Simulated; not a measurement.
**SiH2Br− (SMILES [SiH2-]Br) at 6 levels**

We compute a comparison of 6 runs (UB3LYP/STO-3G, UPBE/STO-3G, r2SCAN/STO-3G, revPBE/STO-3G, UMP2/STO-3G, CCSD/STO-3G) of SiH2Br−. 

The calculation is run with an electronic-structure code.

4 further runs of the same task are left out: 2 that didn't finish, 2 set aside as unsound or not needed.

## Step 1: The system as given

SiH2Br−: 4 atoms, total charge -1, spin state singlet. As SMILES, `[SiH2-]Br`. The H3–Si1 distance was set to 2.245 Å, away from the relaxed value. At this shape a bond of the SMILES string is far longer than usual.

Bond lengths: Si1–Br2 2.425 Å, Si1–H4 1.496 Å. Angles: Br2–Si1–H4 94.3°. A long bond or contact: Si1–H3 2.245 Å.

## Step 2: A single-point energy at UB3LYP/STO-3G (run 1)

run.yaml reads:

```yaml
crystal:
  periodic: [false, false, false]
  atoms:
    - {symbol: Si, position_ang: [0.316983, -0.249525, -1.159781]}
    - {symbol: Br, position_ang: [2.196653, -0.177875, 0.370699]}
    - {symbol: H, position_ang: [-1.209900, -0.529990, 0.461390]}
    - {symbol: H, position_ang: [0.223093, 1.237845, -1.293431]}
basis:
  gaussian: {orbitals: STO-3G}
total_charge: -1
accuracy: high
magnetization: {spin_polarized: true, initial_magnetization: 0}
hamiltonian: {xc: {name: B3LYP}}
```

Started as:

```
dft run run.yaml --threads 1 --pin off --max-ram 2610MiB --events-out events.jsonl --progress --plain --runs-dir runs
```

Log:

```text
Warning: RAYON_NUM_THREADS=1 ignored (pool sized by the plan → 1); use --threads N
Functional definition: B3LYP
  name "B3LYP"
  parameter a0 = 0.2
  parameter ax = 0.72
  parameter ac = 0.81
  exchange = (1 - a0 - ax)*slater_x + ax*b88_x + a0*exact_x
  correlation = (1 - ac)*vwn_rpa_c + ac*lyp_c
410 factors; integrals over basis functions are off by at most 9.9e-9 eV
mean field evaluation 1: about -77090.7151 eV, gradient 1.4e1 eV
mean field evaluation 2: about -77083.8834 eV, gradient 2.6e1 eV
mean field evaluation 4: about -77093.6236 eV, gradient 3.2e-1 eV
mean field evaluation 8: about -77093.5964 eV, gradient 6.0e-3 eV
mean field evaluation 16: about -77093.5964 eV, gradient 8.1e-8 eV
mean field -77093.59640947 eV, -2833.1374121314 hartree, gradient 8.1e-8 eV, S^2 0.000000; 1 other end points of the search recorded, 0 dependent functions left out
reference -77093.59643740 eV, -2833.1374131578 hartree; 26, 26 occupied and 3, 3 virtual orbitals, 410 factors
Total energy: -77093.59643740 eV, -2833.1374131578 hartree
```

Run time: 2.4 s. Hardware: 1 thread of Arm Neoverse V1, shared host; peak memory 0.14 GiB.

## Step 3: The energy at UPBE/STO-3G (run 2)

input.yaml reads:

```yaml
crystal:
  periodic: [false, false, false]
  atoms:
    - {symbol: Si, position_ang: [0.316983, -0.249525, -1.159781]}
    - {symbol: Br, position_ang: [2.196653, -0.177875, 0.370699]}
    - {symbol: H, position_ang: [-1.209900, -0.529990, 0.461390]}
    - {symbol: H, position_ang: [0.223093, 1.237845, -1.293431]}
basis:
  gaussian:
    orbitals: STO-3G
total_charge: -1
magnetization:
  spin_polarized: true
  initial_magnetization: 0
hamiltonian:
  xc: pbe
accuracy: high
```

Started as:

```
dft run input.yaml --threads 1 --pin off --max-ram 2610MiB --events-out events.jsonl --progress --plain --runs-dir runs
```

Log:

```text
Warning: RAYON_NUM_THREADS=1 ignored (pool sized by the plan → 1); use --threads N
Functional definition: PBE
  name "PBE"
  parameter kappa = 0.804
  parameter beta = 0.06672455060314922
  exchange = pbe_x(kappa = kappa, mu = beta*pi^2/3)
  correlation = pbe_c(beta = beta)
410 factors; integrals over basis functions are off by at most 9.9e-9 eV
mean field evaluation 1: about -77074.0641 eV, gradient 1.5e1 eV
mean field evaluation 2: about -77062.4344 eV, gradient 2.8e1 eV
mean field evaluation 4: about -77077.2996 eV, gradient 1.7e0 eV
mean field evaluation 8: about -77077.2933 eV, gradient 1.4e-1 eV
mean field evaluation 16: about -77077.2936 eV, gradient 3.5e-7 eV
mean field -77077.29358289 eV, -2832.5382943052 hartree, gradient 6.3e-9 eV, S^2 0.000000; 0 other end points of the search recorded, 0 dependent functions left out
reference -77077.29358465 eV, -2832.5382943697 hartree; 26, 26 occupied and 3, 3 virtual orbitals, 410 factors
Total energy: -77077.29358465 eV, -2832.5382943697 hartree
```

Wall time 2.3 s (1 thread of Arm Neoverse V1, shared host); peak memory 0.13 GiB.

Runs 3 to 5 aren't shown in full; the table further down has their settings and results.

## Step 4: A single-point energy at CCSD/STO-3G (run 6)

job.yaml reads:

```yaml
crystal:
  periodic: [false, false, false]
  atoms:
    - {symbol: Si, position_ang: [0.316983, -0.249525, -1.159781]}
    - {symbol: Br, position_ang: [2.196653, -0.177875, 0.370699]}
    - {symbol: H, position_ang: [-1.209900, -0.529990, 0.461390]}
    - {symbol: H, position_ang: [0.223093, 1.237845, -1.293431]}
basis:
  gaussian:
    orbitals: STO-3G
total_charge: -1
correlation:
  method: ccsd
  frozen_orbitals: {Br: 9, H: 0, Si: 5}
accuracy: high
scf:
  omitted_lower_state_checks: [cluster_reference, increment]
```

Started as:

```
dft run job.yaml --threads 1 --pin off --max-ram 2610MiB --events-out events.jsonl --progress --plain --runs-dir runs
```

Log:

```text
Warning: RAYON_NUM_THREADS=1 ignored (pool sized by the plan → 1); use --threads N
Functional definition: HF
  name "HF"
  exchange = exact_x
  correlation = 0
these checks for a lower state are left out or cut short: cluster_reference, increment
410 factors; integrals over basis functions are off by at most 9.9e-9 eV
mean field evaluation 1: about -77038.8117 eV, gradient 1.4e1 eV
mean field evaluation 2: about -77038.8616 eV, gradient 1.4e1 eV
mean field evaluation 4: about -77040.5653 eV, gradient 8.6e-1 eV
mean field evaluation 8: about -77040.5698 eV, gradient 2.6e-5 eV
mean field -77040.56977131 eV, -2831.1887191220 hartree, gradient 8.0e-9 eV, S^2 0.000000; 0 other end points of the search recorded, 0 dependent functions left out; unrestricted orbitals would lower it
14 core orbitals not correlated: weight in the atoms' cores, before any rotation towards them, 1.000 or more for the frozen orbitals, at most 0.000 for the correlated occupied ones
reference -77040.56977131 eV, -2831.1887191220 hartree; 12, 12 occupied and 3, 3 virtual orbitals, 410 factors
second order -1.40143858 eV of doubles, -0.00000000 eV of singles
cycle   1  -1.79543861 eV  change   -3.9e-1 eV  update   8.9e-2
cycle   2  -2.10816751 eV  change   -3.1e-1 eV  update   4.3e-2
cycle   3  -2.13835800 eV  change   -3.0e-2 eV  update   1.1e-2
cycle   4  -2.14036255 eV  change   -2.0e-3 eV  update   4.0e-3
cycle   5  -2.14117099 eV  change   -8.1e-4 eV  update   1.4e-3
cycle   6  -2.14146347 eV  change   -2.9e-4 eV  update   6.1e-4
cycle   7  -2.14153622 eV  change   -7.3e-5 eV  update   1.3e-4
cycle   8  -2.14161657 eV  change   -8.0e-5 eV  update   4.1e-5
cycle   9  -2.14159107 eV  change    2.5e-5 eV  update   1.4e-5
cycle  10  -2.14158965 eV  change    1.4e-6 eV  update   5.3e-6
cycle  11  -2.14158818 eV  change    1.5e-6 eV  update   2.0e-6
cycle  12  -2.14158894 eV  change   -7.6e-7 eV  update   7.3e-7
cycle  13  -2.14158884 eV  change    9.7e-8 eV  update   2.4e-7
cycle  14  -2.14158885 eV  change   -1.0e-9 eV  update   7.6e-8
cycle  15  -2.14158887 eV  change   -2.5e-8 eV  update   3.0e-8
cycle  16  -2.14158878 eV  change    9.2e-8 eV  update   1.4e-7
cycle  17  -2.14158876 eV  change    2.0e-8 eV  update   6.3e-8
cycle  18  -2.14158875 eV  change    7.3e-9 eV  update   1.9e-8
cycle  19  -2.14158874 eV  change    7.0e-9 eV  update   8.8e-9
cycle  20  -2.14158874 eV  change    8.6e-9 eV  update   3.1e-9
cycle  21  -2.14158873 eV  change    2.0e-9 eV  update  6.9e-10
Total energy: -77042.71136005 eV, -2831.2674210563 hartree
Checks for a lower state left out: cluster_reference, increment
```

Run time: 0.3 s. Hardware: 1 thread of Arm Neoverse V1, shared host.

## Step 5: The series

| run | level | frozen core orbitals | energy (Eh) | wall time |
| --- | --- | --- | --- | --- |
| 1 | UB3LYP/STO-3G | – | -2833.137413 | 2.4 s |
| 2 | UPBE/STO-3G | – | -2832.538294 | 2.3 s |
| 3 | r2SCAN/STO-3G | – | -2833.210184 | 3.3 s |
| 4 | revPBE/STO-3G | – | -2832.854466 | 1.4 s |
| 5 | UMP2/STO-3G | 14 | -2831.229363 | 0.47 s |
| 6 | CCSD/STO-3G | 14 | -2831.267421 | 0.3 s |

## Step 6: What came out

| quantity | value |
| --- | --- |
| run 6: total energy | -2831.26742 Eh |
| run 6: correlation energy (14 core orbitals frozen) | -78.7 mEh |
| run 6: T1 diagnostic | 0.017 |

**Reading.** Totals of different functionals can't be ranked against each other. In run 6 the log says that unrestricted orbitals would lower the reference, so the values rest on an unstable closed-shell determinant (other closed-shell runs at this shape may share the fault). In runs 1, 2, 3, 4, 5, 6 the basis is minimal, so the values are rough. Spin contamination of the reference: run 5 ⟨S²⟩ = 0.44. All runs together took 10 s, the longest 3.3 s.
